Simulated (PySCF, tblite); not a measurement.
# C₆H₁₀FGeN: geometry, infrared bands and NMR shifts

Wanted: the infrared bands and NMR shifts of C₆H₁₀FGeN (`CC[C@@H]1C[C@H](C#N)[Ge@H]1[F]`), by calculation.

The runs use tblite 0.8.0 and PySCF 2.14.0, with density-fitted response routines of our own; the level of theory stands in each step. All values are computed, except where a source is named. Atoms are numbered from 0 throughout.

## Step 1: Starting geometry

19 atoms, charge 0, multiplicity 1; geometry from: force field or distance geometry start.

Bonds of the start (Å): C0–C1 1.49, C1–C2 1.48, C2–C3 1.54, C3–C4 1.50, C4–C5 1.47, C5–N6 1.16, C4–Ge7 1.97, Ge7–F8 1.73, Ge7–C2 1.91, C0–H9 1.11, C0–H10 1.10, C0–H11 1.10, C1–H12 1.12, C1–H13 1.11, C2–H14 1.11, C3–H15 1.07, C3–H16 1.12, C4–H17 1.11, Ge7–H18 1.53.

## Step 2: Relaxing the molecule with GFN2-xTB

What the job is given:

```
{"job": {"kind": "relax", "xc": "GFN2-xTB", "basis": "xTB"}, "charge": 0, "multiplicity": 1}
C      2.066400     0.894600    -0.136600
C      1.647500    -0.427900     0.393500
C      0.194000    -0.709900     0.428400
C     -0.524800    -0.667200    -0.933100
C     -1.828400    -0.445400    -0.224000
C     -2.731900     0.369000    -1.053200
N     -3.430200     1.009000    -1.718700
Ge    -0.976800     0.569000     1.232000
F     -1.697200     0.099800     2.734200
H      3.148400     0.815900    -0.364200
H      1.987100     1.706300     0.608700
H      1.557000     1.175300    -1.073100
H      2.085500    -1.189600    -0.299800
H      2.144300    -0.619200     1.363200
H      0.016500    -1.717300     0.868700
H     -0.141000     0.145500    -1.520600
H     -0.419500    -1.687500    -1.393300
H     -2.339300    -1.368800     0.121900
H     -0.767300     2.057500     0.958600
```

The run is started by

```console
$ OMP_NUM_THREADS=1 python probes_run.py task.json out
```

The driver reads the jobs from task.json and runs them one after another.

The program printed:

```text
step      E/eV     max force
  0    -747.40959    4.717
  1    -747.86869    2.223
  2    -747.82933    7.606
  3    -748.07522    1.246
  4    -748.15519    1.212
  5    -748.24058    0.822
  6    -748.27658    0.530
  7    -748.32327    0.395
  8    -748.35677    0.488
  9    -748.37895    0.327
 10    -748.39313    0.251
 11    -748.40646    0.266
 12    -748.41772    0.290
 13    -748.42589    0.226
 14    -748.43172    0.212
 15    -748.43646    0.156
 16    -748.44039    0.160
 17    -748.44378    0.144
 18    -748.44679    0.143
 19    -748.44955    0.123
 20    -748.45235    0.138
 21    -748.45542    0.135
 22    -748.45849    0.133
 23    -748.46109    0.135
 24    -748.46315    0.124
 25    -748.46490    0.097
 26    -748.46665    0.126
 27    -748.46881    0.173
 28    -748.47166    0.175
 29    -748.47510    0.136
 30    -748.47850    0.116
 31    -748.48112    0.123
 32    -748.48306    0.109
 33    -748.48450    0.082
 34    -748.48553    0.083
 35    -748.48640    0.060
 36    -748.48709    0.057
 37    -748.48750    0.040
 38    -748.48774    0.034
 39    -748.48792    0.027
 40    -748.48810    0.037
 41    -748.48832    0.043
 42    -748.48859    0.047
 43    -748.48887    0.041
 44    -748.48915    0.035
 45    -748.48945    0.041
 46    -748.48983    0.050
 47    -748.49027    0.057
 48    -748.49071    0.055
 49    -748.49107    0.041
 50    -748.49136    0.038
 51    -748.49162    0.039
 52    -748.49185    0.040
 53    -748.49204    0.035
 54    -748.49220    0.029
 55    -748.49238    0.040
 56    -748.49261    0.049
 57    -748.49289    0.070
 58    -748.49318    0.076
 59    -748.49347    0.049
 60    -748.49376    0.053
 61    -748.49408    0.057
 62    -748.49447    0.074
 63    -748.49487    0.089
 64    -748.49518    0.045
 65    -748.49540    0.031
 66    -748.49561    0.056
 67    -748.49588    0.047
 68    -748.49619    0.051
 69    -748.49647    0.032
 70    -748.49666    0.031
 71    -748.49683    0.031
 72    -748.49707    0.037
 73    -748.49737    0.043
 74    -748.49770    0.042
 75    -748.49798    0.039
 76    -748.49819    0.039
 77    -748.49838    0.031
 78    -748.49852    0.032
 79    -748.49861    0.028
 80    -748.49864    0.018
 81    -748.49867    0.011
 82    -748.49870    0.012
 83    -748.49873    0.016
 84    -748.49877    0.021
 85    -748.49881    0.018
 86    -748.49883    0.011
 87    -748.49884    0.008
```

Step by step: (not every step is listed) (the energy doesn't fall at every step)

```tsv
step	energy from step 0 (eV)	largest force (eV/Å)
0	0.0000	4.7171
1	-0.4591	2.2232
2	-0.4197	7.6058
3	-0.6656	1.2456
4	-0.7456	1.2121
5	-0.8310	0.8217
6	-0.8670	0.5299
7	-0.9137	0.3947
8	-0.9472	0.4876
15	-1.0269	0.1557
22	-1.0489	0.1331
29	-1.0655	0.1363
36	-1.0775	0.0574
43	-1.0793	0.0412
50	-1.0818	0.0376
57	-1.0833	0.0703
64	-1.0856	0.0450
71	-1.0872	0.0314
78	-1.0889	0.0316
82	-1.0891	0.0124
83	-1.0891	0.0161
84	-1.0892	0.0213
85	-1.0892	0.0175
86	-1.0892	0.0110
87	-1.0892	0.0077
```

Close pairs (by a distance rule), those that changed most:

```tsv
bond	before (Å)	after (Å)	change (Å)
C2–Ge7	1.911	2.045	+0.134
C4–Ge7	1.968	2.050	+0.082
C4–C5	1.472	1.420	-0.052
Ge7–F8	1.731	1.779	+0.049
C3–C4	1.500	1.545	+0.045
C0–C1	1.485	1.523	+0.038
C1–C2	1.481	1.518	+0.036
C3–H16	1.124	1.090	-0.034
```

The final coordinates are the input of the step that follows.

## Step 3: Vibrational analysis with GFN2-xTB

What the job is given:

```
{"job": {"kind": "ir", "xc": "GFN2-xTB", "basis": "xTB"}, "charge": 0, "multiplicity": 1}
C      2.055367     0.944908    -0.206558
C      1.792277    -0.479897     0.262260
C      0.319519    -0.768194     0.487439
C     -0.563162    -0.868255    -0.770951
C     -1.927651    -0.313759    -0.303913
C     -2.605053     0.471675    -1.273409
N     -3.110454     1.136710    -2.058226
Ge    -0.990684     0.586689     1.281687
F     -1.710963     0.025852     2.809143
H      3.115804     1.097079    -0.391103
H      1.735075     1.651249     0.561035
H      1.515868     1.163730    -1.125411
H      2.171935    -1.187900    -0.480887
H      2.337403    -0.652532     1.193055
H      0.206555    -1.677762     1.086205
H     -0.167108    -0.234015    -1.564628
H     -0.633734    -1.885915    -1.154899
H     -2.589472    -1.097794     0.072118
H     -0.961326     2.097382     1.569582
```

The program printed:

```text
mode    cm-1     km/mol
  1      39.6      2.11
  2      66.4      1.82
  3      90.3     13.33
  4     102.8     14.45
  5     124.7      1.53
  6     165.5      1.60
  7     215.9      1.01
  8     249.2      1.26
  9     279.4      2.01
 10     349.6      6.72
 11     402.3     10.06
 12     450.5    144.61
 13     471.0    128.84
 14     481.6     49.11
 15     545.8      1.99
 16     547.4     10.58
 17     575.2     21.57
 18     581.7     79.36
 19     809.9      4.40
 20     886.9     11.81
 21     917.9      8.28
 22     975.6     16.71
 23     988.0     13.42
 24    1005.0      1.72
 25    1030.1     14.23
 26    1064.1      4.06
 27    1106.4     27.72
 28    1122.3     21.18
 29    1147.0      0.64
 30    1170.9     18.71
 31    1219.4     12.03
 32    1251.9      3.71
 33    1273.3      8.07
 34    1305.5      1.80
 35    1337.9      1.74
 36    1410.9      3.12
 37    1475.8      0.08
 38    1481.7      1.39
 39    1487.7      4.57
 40    1501.0      7.33
 41    1704.6    504.64
 42    2380.4    328.41
 43    2913.3     22.35
 44    2933.1     10.57
 45    2949.3     24.04
 46    2976.8     31.98
 47    2987.1     25.74
 48    2989.1     54.19
 49    2999.0     29.95
 50    3030.8     37.44
 51    3045.1     27.56
```

The strongest bands and the atoms that carry them (share of the mass-weighted mode):

```tsv
cm⁻¹	km/mol	atoms
450	144.6	F8 67 %, Ge7 22 %
471	128.8	H18 63 %, C5 11 %
482	49.1	C1 25 %, C5 24 %, C2 11 %
582	79.4	H18 90 %
1705	504.6	H18 97 %
2380	328.4	C5 60 %, N6 39 %
2989	54.2	H15 30 %, H10 30 %, H16 30 %
3031	37.4	H11 88 %
```

## Step 4: NMR shieldings: PBE0/pcSseg-1

Settings changed since step 3:

```diff
@@ -1,2 +1,2 @@
-{"job": {"kind": "ir", "xc": "GFN2-xTB", "basis": "xTB"}, "charge": 0, "multiplicity": 1}
+{"job": {"kind": "nmr", "xc": "PBE0", "basis": "pcSseg-1"}, "charge": 0, "multiplicity": 1}
 C      2.055367     0.944908    -0.206558
```

Method: GIAO PBE0/pcSseg-1 NMR shielding, non-relativistic, gas phase.

The program printed:

```text
coarse grid: 73640 points
cycle   1  E = -2465.1144410544  dE =  3.217e-01  |g| = 1.166e+00  |ddm| = 4.122e+00
cycle   2  E = -2464.7687529086  dE =  3.457e-01  |g| = 1.813e+00  |ddm| = 2.135e+00
cycle   3  E = -2465.2653350291  dE = -4.966e-01  |g| = 3.569e-01  |ddm| = 1.559e+00
cycle   4  E = -2465.2866326377  dE = -2.130e-02  |g| = 1.320e-01  |ddm| = 3.225e-01
cycle   5  E = -2465.2895858375  dE = -2.953e-03  |g| = 5.801e-02  |ddm| = 1.297e-01
cycle   6  E = -2465.2901801695  dE = -5.943e-04  |g| = 6.622e-03  |ddm| = 4.223e-02
cycle   7  E = -2465.2901880567  dE = -7.887e-06  |g| = 3.081e-03  |ddm| = 9.722e-03
final grid: 156608 points
cycle   8  E = -2465.2901949519  dE =  2.849e-06  |g| = 4.716e-03  |ddm| = 7.642e-03
cycle   9  E = -2465.2901871438  dE =  7.808e-06  |g| = 7.477e-03  |ddm| = 1.125e-02
cycle  10  E = -2465.2902003314  dE = -1.319e-05  |g| = 4.510e-04  |ddm| = 6.844e-03
cycle  11  E = -2465.2902003665  dE = -3.508e-08  |g| = 7.553e-05  |ddm| = 3.775e-04
cycle  12  E = -2465.2902003674  dE = -9.468e-10  |g| = 1.996e-05  |ddm| = 6.247e-05
converged SCF energy = -2465.2902003674

GIAO shielding tensors (ppm)
atom      isotropic    diamagn.    paramagn.     s11        s22        s33       span
  0 C      168.655     249.466     -80.811    147.225    173.781    184.959     37.733
  1 C      160.051     244.502     -84.452    151.086    157.079    171.988     20.902
  2 C      118.872     253.813    -134.941     72.176    125.135    159.306     87.130
  3 C      154.728     250.422     -95.694    133.495    156.026    174.665     41.170
  4 C      157.338     258.075    -100.737    127.171    169.988    174.855     47.684
  5 C       63.243     258.167    -194.924    -56.801    -49.975    296.504    353.305
  6 N      -34.436     339.986    -374.423   -192.719   -174.750    264.160    456.878
  7 Ge    1243.983    2755.246   -1511.263   1131.136   1236.301   1364.512    233.377
  8 F      354.092     475.158    -121.066    303.673    356.123    402.479     98.806
  9 H       30.255      28.117       2.138     25.439     27.098     38.229     12.790
 10 H       30.995      30.905       0.090     26.604     30.597     35.784      9.180
 11 H       30.254      31.577      -1.323     26.011     30.325     34.426      8.414
 12 H       30.180      29.916       0.264     25.211     28.434     36.894     11.682
 13 H       29.958      29.616       0.342     24.594     28.469     36.812     12.218
 14 H       27.929      32.825      -4.896     25.078     28.098     30.610      5.532
 15 H       29.444      32.921      -3.477     26.004     30.395     31.932      5.927
 16 H       29.179      31.363      -2.184     24.675     27.243     35.619     10.944
 17 H       28.639      29.366      -0.727     24.895     27.692     33.330      8.435
 18 H       24.625      27.348      -2.723     18.033     21.010     34.833     16.801
```

Wall time 43 s (1 thread of Arm Neoverse V2, shared host); peak memory 1.1 GiB.

The references, computed at this level on geometries of the same kind, shield at (ppm): ¹H TMS 31.72, ¹³C TMS 186.9, ¹⁹F CFCl3 170.9, ¹⁵N NH3 267.7, ⁷³Ge GeMe4 1331. Their shielding less the atom's gives the shift. The references are single molecules in the gas phase, so shifts against H2O, NH3, PH3, H3PO4 or CFCl3 are not on the usual liquid scales and can be off by tens of ppm. Atoms listed in one row are averaged.

```tsv
atoms	environment	σ (ppm)	δ (ppm)
C5	nitrile carbon	63.2	123.7
C2	sp3 CH bonded to Ge	118.9	68.1
C3	sp3 CH2 in a ring	154.7	32.2
C4	sp3 CH bonded to Ge, α to a nitrile	157.3	29.6
C1	sp3 CH2	160.1	26.9
C0	methyl carbon	168.7	18.3
H18	hydrogen on a germanium bonded to 2 C, F, in a 4-membered ring	24.63	7.09
H14	hydrogen on an sp3 CH bonded to Ge	27.93	3.79
H17	hydrogen on an sp3 CH bonded to Ge, α to a nitrile	28.64	3.08
H16	hydrogen on an sp3 CH2 in a ring	29.18	2.54
H15	hydrogen on an sp3 CH2 in a ring	29.44	2.27
H13	hydrogen on an sp3 CH2	29.96	1.76
H12	hydrogen on an sp3 CH2	30.18	1.54
H9, H10, H11	hydrogen on a methyl carbon	30.50	1.22
N6	nitrile nitrogen	-34.4	302.2
Ge7	germanium bonded to 2 C, F, H, in a 4-membered ring	1244	87
F8	fluorine bonded to Ge	354.1	-183.1
```

Charges from the same density, by scheme (e):

```tsv
atoms	Mulliken	IAO	Hirshfeld	ESP fit
C0	-0.30	-0.42	-0.12	-0.25
C1	-0.15	-0.25	-0.07	0.02
C2	-0.54	-0.32	-0.08	-0.17
C3	-0.08	-0.25	-0.07	-0.05
C4	-0.55	-0.39	-0.08	-0.38
C5	0.16	0.14	0.06	0.37
N6	-0.25	-0.27	-0.25	-0.48
Ge7	0.95	1.01	0.49	0.67
F8	-0.50	-0.53	-0.27	-0.38
```

Mayer bond orders: C0–C1 1.05, C1–C2 1.02, C2–C3 0.95, C3–C4 0.93, C4–C5 0.99, C5–N6 3.05, C4–Ge7 0.81, Ge7–F8 0.81, Ge7–C2 0.91.

Ring of atoms C2, C3, C4, Ge7: NICS(0) -2.5, NICS(1) -1.6, NICS(1)zz 3.0 ppm (means of both faces).

## Step 5: What came out

| quantity | value |
| --- | --- |
| strongest single infrared mode (GFN2-xTB) | 1705 cm⁻¹, 505 km/mol |
| zero-point energy (GFN2-xTB) | 89.5 kcal/mol |
| ¹³C shifts against TMS (PBE0/pcSseg-1) | 123.7, 68.1, 32.2, 29.6, 26.9, 18.3 ppm |
| ¹H shifts against TMS (PBE0/pcSseg-1, means over atoms taken as alike) | 7.09, 3.79, 3.08, 2.54, 2.27, 1.76, 1.54, 1.22 ppm |
| ¹⁵N shifts against NH3 (PBE0/pcSseg-1) | 302.2 ppm |
| ⁷³Ge shifts against GeMe4 (PBE0/pcSseg-1) | 87 ppm |
| ¹⁹F shifts against CFCl3 (PBE0/pcSseg-1) | -183.1 ppm |

In words: Over 87 steps the energy fell by 1.089 eV; of the close pairs, C2–Ge7 changed most, 1.911 to 2.045 Å. All 51 modes are real, so the xTB geometry is a minimum. The strongest single mode, at 1705 cm⁻¹, moves mainly H18. GFN2-xTB is a fitted tight-binding method: band positions and strengths are rough. Its intensities can rank the bands wrongly. C5 (nitrile carbon) lies farthest downfield among carbon, at 123.7 ppm; C≡N carbons fall here, among the sp2 signals but without a proton. At PBE0/pcSseg-1: The largest span, 457 ppm, is at N6, where the paramagnetic term is -374 ppm. Spin-orbit coupling is left out, which matters for shieldings and couplings at and beside the heavy atoms.
